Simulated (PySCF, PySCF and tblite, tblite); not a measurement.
# C8H8O: conformers and averaged spectra, part 2 of 4

PySCF and tblite. Atoms count from 0.

### Step 3. GFN2-xTB relaxation, conformer 3

Job settings and geometry (Å):

```
{"job": {"xc": "GFN2-xTB", "basis": "xTB", "kind": "relax"}, "charge": 0, "multiplicity": 1}
C      1.590400     1.323600     2.225800
C      1.525500     0.796200     1.143200
C      1.504900     0.160700    -0.102900
C      0.436500    -0.090900    -0.870700
C     -0.974100     0.134700    -0.770700
C     -1.767900    -0.347600    -1.753700
C     -1.543700     0.930600     0.359100
C      1.202200    -1.227200    -0.383000
O      2.016200    -2.033900    -1.269100
H      1.623700     1.803100     3.182100
H     -1.360300    -0.915600    -2.587100
H     -2.840700    -0.194300    -1.741600
H     -1.106900     1.929600     0.414300
H     -2.623500     1.059300     0.260800
H     -1.373100     0.426200     1.317800
H      0.734700    -1.773200     0.447400
H      2.949200    -1.969300    -1.012500
```

The log of the run:

```text
step      E/eV     max force
  0    -681.37856    3.489
  1    -681.59647    2.194
  2    -681.71137    2.214
  3    -681.77405    2.738
  4    -681.92675    0.999
  5    -682.03202    0.783
  6    -682.08071    0.776
  7    -682.12105    0.611
  8    -682.16410    0.682
  9    -682.19850    0.556
 10    -682.22641    0.506
 11    -682.26409    0.565
 12    -682.30532    0.502
 13    -682.34504    0.449
 14    -682.38636    0.575
 15    -682.43867    0.826
 16    -682.49572    0.839
 17    -682.55018    0.616
 18    -682.59234    0.564
 19    -682.59814    1.445
 20    -682.63334    0.618
 21    -682.65155    0.692
 22    -682.67464    0.470
 23    -682.68412    0.474
 24    -682.69250    0.489
 25    -682.70589    0.228
 26    -682.71392    0.327
 27    -682.72332    0.321
 28    -682.73018    0.358
 29    -682.73655    0.309
 30    -682.74288    0.211
 31    -682.74897    0.222
 32    -682.75566    0.204
 33    -682.76286    0.233
 34    -682.77046    0.251
 35    -682.77769    0.259
 36    -682.78465    0.297
 37    -682.79071    0.219
 38    -682.79631    0.232
 39    -682.80137    0.275
 40    -682.80722    0.359
 41    -682.81195    0.257
 42    -682.81647    0.259
 43    -682.82039    0.156
 44    -682.82304    0.171
 45    -682.82405    0.363
 46    -682.82663    0.132
 47    -682.82854    0.103
 48    -682.83132    0.135
 49    -682.83307    0.126
 50    -682.83442    0.102
 51    -682.83627    0.094
 52    -682.83862    0.119
 53    -682.84068    0.117
 54    -682.84218    0.114
 55    -682.84365    0.111
 56    -682.84565    0.126
 57    -682.84819    0.141
 58    -682.85058    0.161
 59    -682.85227    0.122
 60    -682.85364    0.139
 61    -682.85524    0.108
 62    -682.85728    0.151
 63    -682.85948    0.096
 64    -682.86119    0.079
 65    -682.86219    0.179
 66    -682.86299    0.248
 67    -682.86369    0.115
 68    -682.86451    0.075
 69    -682.86496    0.075
 70    -682.86595    0.093
 71    -682.86708    0.113
 72    -682.86806    0.079
 73    -682.86884    0.066
 74    -682.86952    0.068
 75    -682.86995    0.050
 76    -682.87017    0.044
 77    -682.87031    0.039
 78    -682.87031    0.039
 79    -682.87038    0.036
 80    -682.87053    0.101
 81    -682.87057    0.145
 82    -682.87069    0.040
 83    -682.87080    0.035
 84    -682.87091    0.079
 85    -682.87102    0.063
 86    -682.87112    0.029
 87    -682.87121    0.029
 88    -682.87130    0.050
 89    -682.87138    0.048
 90    -682.87146    0.025
 91    -682.87153    0.022
 92    -682.87160    0.036
 93    -682.87168    0.035
 94    -682.87174    0.020
 95    -682.87178    0.018
 96    -682.87182    0.023
 97    -682.87187    0.031
 98    -682.87193    0.027
 99    -682.87199    0.023
100    -682.87204    0.020
101    -682.87208    0.019
102    -682.87212    0.021
103    -682.87219    0.027
104    -682.87227    0.028
105    -682.87234    0.027
106    -682.87242    0.023
107    -682.87249    0.019
108    -682.87254    0.017
109    -682.87258    0.018
110    -682.87263    0.020
111    -682.87267    0.019
112    -682.87272    0.020
113    -682.87277    0.018
114    -682.87281    0.020
115    -682.87287    0.019
116    -682.87293    0.021
117    -682.87298    0.017
118    -682.87301    0.013
119    -682.87303    0.012
120    -682.87306    0.014
121    -682.87309    0.016
122    -682.87312    0.012
123    -682.87314    0.014
124    -682.87316    0.013
125    -682.87318    0.017
126    -682.87321    0.015
127    -682.87324    0.013
128    -682.87325    0.012
129    -682.87328    0.013
130    -682.87331    0.019
131    -682.87335    0.019
132    -682.87340    0.024
133    -682.87345    0.026
134    -682.87349    0.018
135    -682.87352    0.012
136    -682.87354    0.010
137    -682.87356    0.014
138    -682.87359    0.015
139    -682.87361    0.014
140    -682.87364    0.011
141    -682.87365    0.011
142    -682.87367    0.011
143    -682.87370    0.016
144    -682.87373    0.015
145    -682.87375    0.012
146    -682.87377    0.010
147    -682.87378    0.011
148    -682.87380    0.014
149    -682.87381    0.040
150    -682.87382    0.009
151    -682.87383    0.007
152    -682.87383    0.006
153    -682.87383    0.007
154    -682.87384    0.005
155    -682.87384    0.004
```

Gain 1.495 eV; displacement 0.70 Å root mean square.

GFN2-xTB relaxation, conformer 4:

Job settings and geometry (Å):

```
{"job": {"xc": "GFN2-xTB", "basis": "xTB", "kind": "relax"}, "charge": 0, "multiplicity": 1}
C      2.617500     1.045200    -1.296400
C      2.054200     0.685600    -0.303000
C      1.430800     0.248600     0.891300
C      0.105600     0.146600     1.047800
C     -0.962000     0.499300     0.177400
C     -1.427800     1.761500     0.161600
C     -1.547900    -0.551300    -0.724700
C      0.900400    -1.055000     1.221700
O      0.897600    -2.166100     0.288100
H      3.090000     1.367900    -2.182700
H     -1.004000     2.526100     0.807600
H     -2.234700     2.064300    -0.491300
H     -2.406600    -0.173300    -1.284500
H     -0.802100    -0.913500    -1.444400
H     -1.911100    -1.395700    -0.128900
H      1.059400    -1.335500     2.266200
H      0.133500    -2.742600     0.453100
```

The log of the run:

```text
step      E/eV     max force
  0    -681.48311    3.689
  1    -681.64097    4.041
  2    -681.78629    3.405
  3    -681.89097    2.901
  4    -682.00048    0.772
  5    -682.08016    0.535
  6    -682.10382    0.518
  7    -682.12652    0.418
  8    -682.14968    0.374
  9    -682.17276    0.348
 10    -682.18842    0.417
 11    -682.20243    0.363
 12    -682.21786    0.290
 13    -682.23392    0.325
 14    -682.25221    0.320
 15    -682.27463    0.484
 16    -682.30380    0.587
 17    -682.33884    0.504
 18    -682.37766    0.550
 19    -682.41506    0.431
 20    -682.44962    0.464
 21    -682.48110    0.443
 22    -682.50503    0.360
 23    -682.51718    0.775
 24    -682.52496    0.778
 25    -682.54179    0.273
 26    -682.55505    0.409
 27    -682.57397    0.385
 28    -682.58530    0.603
 29    -682.59672    0.258
 30    -682.60842    0.394
 31    -682.61790    0.399
 32    -682.62338    0.325
 33    -682.62692    0.204
 34    -682.63015    0.164
 35    -682.63380    0.161
 36    -682.63695    0.122
 37    -682.63932    0.140
 38    -682.64138    0.125
 39    -682.64348    0.154
 40    -682.64557    0.139
 41    -682.64755    0.106
 42    -682.64951    0.123
 43    -682.65156    0.110
 44    -682.65351    0.108
 45    -682.65525    0.111
 46    -682.65738    0.228
 47    -682.66074    0.206
 48    -682.66622    0.224
 49    -682.67198    0.201
 50    -682.67478    0.122
 51    -682.67606    0.142
 52    -682.67730    0.125
 53    -682.67895    0.070
 54    -682.67990    0.082
 55    -682.68110    0.100
 56    -682.68256    0.102
 57    -682.68475    0.109
 58    -682.68683    0.127
 59    -682.68841    0.122
 60    -682.68928    0.163
 61    -682.69011    0.096
 62    -682.69081    0.087
 63    -682.69172    0.129
 64    -682.69228    0.099
 65    -682.69321    0.065
 66    -682.69385    0.069
 67    -682.69436    0.061
 68    -682.69488    0.058
 69    -682.69551    0.070
 70    -682.69621    0.096
 71    -682.69700    0.084
 72    -682.69800    0.083
 73    -682.69946    0.118
 74    -682.70146    0.159
 75    -682.70401    0.157
 76    -682.70612    0.123
 77    -682.70830    0.127
 78    -682.71066    0.136
 79    -682.71410    0.191
 80    -682.71769    0.223
 81    -682.72196    0.149
 82    -682.72599    0.147
 83    -682.72960    0.211
 84    -682.73086    0.470
 85    -682.73466    0.138
 86    -682.73663    0.134
 87    -682.73908    0.124
 88    -682.74107    0.109
 89    -682.74399    0.151
 90    -682.74729    0.150
 91    -682.75147    0.175
 92    -682.75467    0.238
 93    -682.75705    0.194
 94    -682.75970    0.171
 95    -682.76250    0.138
 96    -682.76658    0.154
 97    -682.77103    0.251
 98    -682.77489    0.175
 99    -682.77811    0.182
100    -682.78034    0.237
101    -682.78262    0.146
102    -682.78509    0.158
103    -682.78723    0.109
104    -682.78857    0.150
105    -682.79101    0.202
106    -682.79305    0.141
107    -682.79515    0.161
108    -682.79756    0.160
109    -682.79939    0.295
110    -682.80193    0.213
111    -682.80359    0.151
112    -682.80501    0.111
113    -682.80594    0.112
114    -682.80726    0.082
115    -682.80832    0.072
116    -682.80894    0.065
117    -682.80933    0.048
118    -682.80966    0.111
119    -682.81004    0.087
120    -682.81051    0.098
121    -682.81107    0.069
122    -682.81139    0.041
123    -682.81170    0.040
124    -682.81194    0.032
125    -682.81194    0.032
126    -682.81200    0.053
127    -682.81213    0.044
128    -682.81222    0.036
129    -682.81229    0.022
130    -682.81237    0.025
131    -682.81245    0.033
132    -682.81254    0.023
133    -682.81264    0.027
134    -682.81276    0.030
135    -682.81291    0.035
136    -682.81311    0.038
137    -682.81330    0.031
138    -682.81346    0.034
139    -682.81362    0.036
140    -682.81381    0.039
141    -682.81402    0.041
142    -682.81419    0.027
143    -682.81430    0.025
144    -682.81439    0.022
145    -682.81449    0.026
146    -682.81462    0.026
147    -682.81476    0.032
148    -682.81490    0.032
149    -682.81506    0.040
150    -682.81526    0.041
151    -682.81546    0.035
152    -682.81565    0.033
153    -682.81582    0.030
154    -682.81602    0.034
155    -682.81625    0.035
156    -682.81647    0.037
157    -682.81665    0.028
158    -682.81677    0.028
159    -682.81688    0.032
160    -682.81699    0.025
161    -682.81710    0.033
162    -682.81711    0.044
163    -682.81727    0.031
164    -682.81735    0.020
165    -682.81745    0.026
166    -682.81751    0.020
167    -682.81756    0.016
168    -682.81759    0.015
169    -682.81763    0.014
170    -682.81766    0.016
171    -682.81770    0.015
172    -682.81774    0.011
173    -682.81776    0.011
174    -682.81779    0.011
175    -682.81782    0.017
176    -682.81787    0.021
177    -682.81794    0.020
178    -682.81800    0.017
179    -682.81802    0.013
180    -682.81804    0.009
181    -682.81806    0.010
182    -682.81807    0.010
183    -682.81809    0.011
184    -682.81810    0.009
185    -682.81811    0.009
186    -682.81813    0.009
187    -682.81814    0.009
188    -682.81815    0.008
189    -682.81816    0.008
190    -682.81816    0.023
191    -682.81817    0.011
192    -682.81817    0.006
193    -682.81818    0.005
194    -682.81818    0.008
195    -682.81819    0.009
196    -682.81820    0.007
197    -682.81820    0.007
198    -682.81821    0.008
199    -682.81822    0.012
200    -682.81824    0.015
201    -682.81827    0.013
202    -682.81829    0.010
203    -682.81831    0.011
204    -682.81833    0.015
205    -682.81836    0.016
206    -682.81840    0.022
207    -682.81843    0.021
208    -682.81846    0.012
209    -682.81847    0.016
210    -682.81849    0.009
211    -682.81850    0.013
212    -682.81852    0.017
213    -682.81854    0.014
214    -682.81856    0.010
215    -682.81857    0.008
216    -682.81858    0.009
217    -682.81859    0.008
218    -682.81860    0.005
219    -682.81860    0.004
220    -682.81860    0.004
```

Relaxing gained 1.335 eV and moved the atoms by 1.14 Å on average (rms).

### Step 4. Shieldings, conformer 1: PBE0/pcSseg-1

Job settings and geometry (Å):

```
{"job": {"xc": "PBE0", "basis": "pcSseg-1", "kind": "nmr", "pop": true}, "charge": 0, "multiplicity": 1}
C      3.092929     1.699728    -1.039385
C      2.247513     0.995320    -0.546276
C      1.325916     0.156841     0.028436
C      0.071872    -0.240865     0.229757
C     -1.318975    -0.055338    -0.020320
C     -2.212534    -0.936601     0.438142
C     -1.688467     1.163373    -0.813885
C      1.122078    -1.077705     0.864526
O      1.455617    -2.353631     0.392392
H      3.812158     2.327621    -1.472386
H     -1.907524    -1.800619     1.003436
H     -3.266950    -0.818691     0.257923
H     -1.195040     1.142819    -1.784795
H     -2.763549     1.217202    -0.961848
H     -1.354754     2.060956    -0.294960
H      1.302876    -1.061546     1.933761
H      1.269836    -2.406832    -0.551828
```

The log of the run:

```text
coarse grid: 14736 points
cycle   1  E = -384.0594855035  dE =  1.588e+00  |g| = 6.803e-01  |ddm| = 4.156e+00
cycle   2  E = -384.0006167689  dE =  5.887e-02  |g| = 9.073e-01  |ddm| = 1.637e+00
cycle   3  E = -384.1492092100  dE = -1.486e-01  |g| = 1.372e-01  |ddm| = 1.055e+00
cycle   4  E = -384.1528756075  dE = -3.666e-03  |g| = 5.700e-02  |ddm| = 2.086e-01
cycle   5  E = -384.1534954432  dE = -6.198e-04  |g| = 3.157e-02  |ddm| = 7.860e-02
cycle   6  E = -384.1537338725  dE = -2.384e-04  |g| = 5.752e-03  |ddm| = 2.899e-02
cycle   7  E = -384.1537407783  dE = -6.906e-06  |g| = 2.400e-03  |ddm| = 7.412e-03
final grid: 143848 points
cycle   8  E = -384.2204709991  dE = -3.397e-05  |g| = 1.028e-02  |ddm| = 7.929e-02
cycle   9  E = -384.2204428666  dE =  2.813e-05  |g| = 1.542e-02  |ddm| = 2.622e-02
cycle  10  E = -384.2204941108  dE = -5.124e-05  |g| = 2.168e-03  |ddm| = 1.687e-02
cycle  11  E = -384.2204952081  dE = -1.097e-06  |g| = 4.324e-04  |ddm| = 2.442e-03
cycle  12  E = -384.2204952419  dE = -3.382e-08  |g| = 1.747e-04  |ddm| = 6.121e-04
cycle  13  E = -384.2204952478  dE = -5.807e-09  |g| = 6.970e-05  |ddm| = 2.554e-04
cycle  14  E = -384.2204952490  dE = -1.247e-09  |g| = 1.954e-05  |ddm| = 9.446e-05
cycle  15  E = -384.2204952491  dE = -8.140e-11  |g| = 8.182e-06  |ddm| = 2.360e-05
converged SCF energy = -384.2204952491

GIAO shielding tensors (ppm)
atom      isotropic    diamagn.    paramagn.     s11        s22        s33       span
  0 C       75.735     262.511    -186.775     33.102     38.193    155.911    122.810
  1 C      109.595     244.078    -134.483      7.053     17.580    304.153    297.100
  2 C       63.986     255.068    -191.083    -36.764     47.567    181.153    217.917
  3 C       41.190     256.516    -215.326    -72.228     33.688    162.110    234.338
  4 C       46.625     260.124    -213.499    -70.052     45.770    164.158    234.210
  5 C       55.424     252.390    -196.966    -48.752     64.961    150.065    198.817
  6 C      163.162     245.744     -82.582    148.667    154.568    186.250     37.582
  7 C      129.923     246.499    -116.576     82.306    101.216    206.248    123.941
  8 O      249.971     387.246    -137.275    168.039    258.135    323.739    155.699
  9 H       27.470      34.620      -7.150     24.538     24.993     32.878      8.340
 10 H       25.821      31.630      -5.810     23.070     24.137     30.255      7.184
 11 H       25.766      29.820      -4.054     22.890     24.890     29.518      6.628
 12 H       29.346      29.182       0.164     25.335     28.715     33.989      8.654
 13 H       29.781      28.799       0.982     25.541     28.460     35.342      9.801
 14 H       29.451      28.950       0.501     25.699     28.481     34.174      8.475
 15 H       27.497      30.878      -3.381     22.550     26.514     33.427     10.877
 16 H       31.909      32.459      -0.551     25.700     28.830     41.196     15.495
```

Wall time 30 s (1 thread of Arm Neoverse V1, shared host).

Key values: HOMO -6.73 eV, LUMO -1.82 eV; dipole 2.31 D.

### Step 5. Shieldings, conformer 2: PBE0/pcSseg-1

Job settings and geometry (Å):

```
{"job": {"xc": "PBE0", "basis": "pcSseg-1", "kind": "nmr", "pop": false}, "charge": 0, "multiplicity": 1}
C      2.709435     1.502573    -2.237324
C      2.035728     0.948137    -1.404964
C      1.318201     0.281727    -0.443862
C      0.177824    -0.000146     0.182630
C     -1.228446     0.193744     0.325906
C     -1.886827     1.042762    -0.468547
C     -1.887229    -0.604167     1.411553
C      1.371816    -0.752007     0.646966
O      1.557362    -2.112857     0.364214
H      3.276497     2.001343    -2.964593
H     -1.377439     1.600144    -1.235757
H     -2.946652     1.201781    -0.369082
H     -1.705282    -1.667698     1.262051
H     -1.465861    -0.332526     2.378853
H     -2.958878    -0.425630     1.429658
H      1.856656    -0.541454     1.594098
H      1.146097    -2.323695    -0.481709
```

The log of the run:

```text
coarse grid: 14736 points
cycle   1  E = -384.0569246175  dE =  1.589e+00  |g| = 6.823e-01  |ddm| = 4.168e+00
cycle   2  E = -383.9963111133  dE =  6.061e-02  |g| = 9.133e-01  |ddm| = 1.700e+00
cycle   3  E = -384.1472673296  dE = -1.510e-01  |g| = 1.364e-01  |ddm| = 1.098e+00
cycle   4  E = -384.1509629306  dE = -3.696e-03  |g| = 5.300e-02  |ddm| = 2.015e-01
cycle   5  E = -384.1514564722  dE = -4.935e-04  |g| = 3.235e-02  |ddm| = 7.036e-02
cycle   6  E = -384.1517149086  dE = -2.584e-04  |g| = 5.153e-03  |ddm| = 2.927e-02
cycle   7  E = -384.1517203568  dE = -5.448e-06  |g| = 2.216e-03  |ddm| = 6.773e-03
final grid: 143848 points
cycle   8  E = -384.2179531865  dE = -3.376e-05  |g| = 1.031e-02  |ddm| = 9.093e-02
cycle   9  E = -384.2179248482  dE =  2.834e-05  |g| = 1.550e-02  |ddm| = 2.637e-02
cycle  10  E = -384.2179759406  dE = -5.109e-05  |g| = 2.369e-03  |ddm| = 1.759e-02
cycle  11  E = -384.2179772801  dE = -1.339e-06  |g| = 5.056e-04  |ddm| = 3.046e-03
cycle  12  E = -384.2179773318  dE = -5.176e-08  |g| = 1.462e-04  |ddm| = 6.838e-04
cycle  13  E = -384.2179773362  dE = -4.352e-09  |g| = 4.647e-05  |ddm| = 2.004e-04
cycle  14  E = -384.2179773367  dE = -5.151e-10  |g| = 1.881e-05  |ddm| = 7.291e-05
converged SCF energy = -384.2179773367

GIAO shielding tensors (ppm)
atom      isotropic    diamagn.    paramagn.     s11        s22        s33       span
  0 C       74.167     262.797    -188.630     33.163     36.957    152.379    119.216
  1 C      109.463     244.522    -135.059      7.064     17.170    304.154    297.091
  2 C       65.705     255.628    -189.923    -35.658     50.444    182.331    217.989
  3 C       41.644     255.991    -214.347    -72.595     35.620    161.907    234.502
  4 C       47.443     260.429    -212.986    -67.504     46.505    163.328    230.832
  5 C       54.531     253.430    -198.899    -49.892     62.327    151.159    201.051
  6 C      162.525     245.115     -82.590    147.235    154.528    185.811     38.576
  7 C      130.261     244.744    -114.482     82.713    101.606    206.464    123.752
  8 O      244.568     387.223    -142.655    162.599    257.306    313.798    151.199
  9 H       27.369      34.787      -7.418     24.587     24.919     32.601      8.014
 10 H       25.570      32.294      -6.724     23.088     23.792     29.830      6.741
 11 H       25.904      30.052      -4.147     23.355     24.891     29.467      6.111
 12 H       29.364      28.742       0.621     25.247     28.674     34.170      8.923
 13 H       29.392      28.304       1.087     25.595     27.799     34.781      9.187
 14 H       29.743      28.443       1.300     25.679     28.567     34.981      9.302
 15 H       27.540      30.479      -2.940     22.927     26.258     33.434     10.507
 16 H       31.903      32.213      -0.310     26.169     28.485     41.053     14.885
```

Wall time 28 s (1 thread of Arm Neoverse V1, shared host).

This run: HOMO -6.69 eV, LUMO -1.89 eV; dipole 2.06 D.

(Part 2 of 4 ends here.)
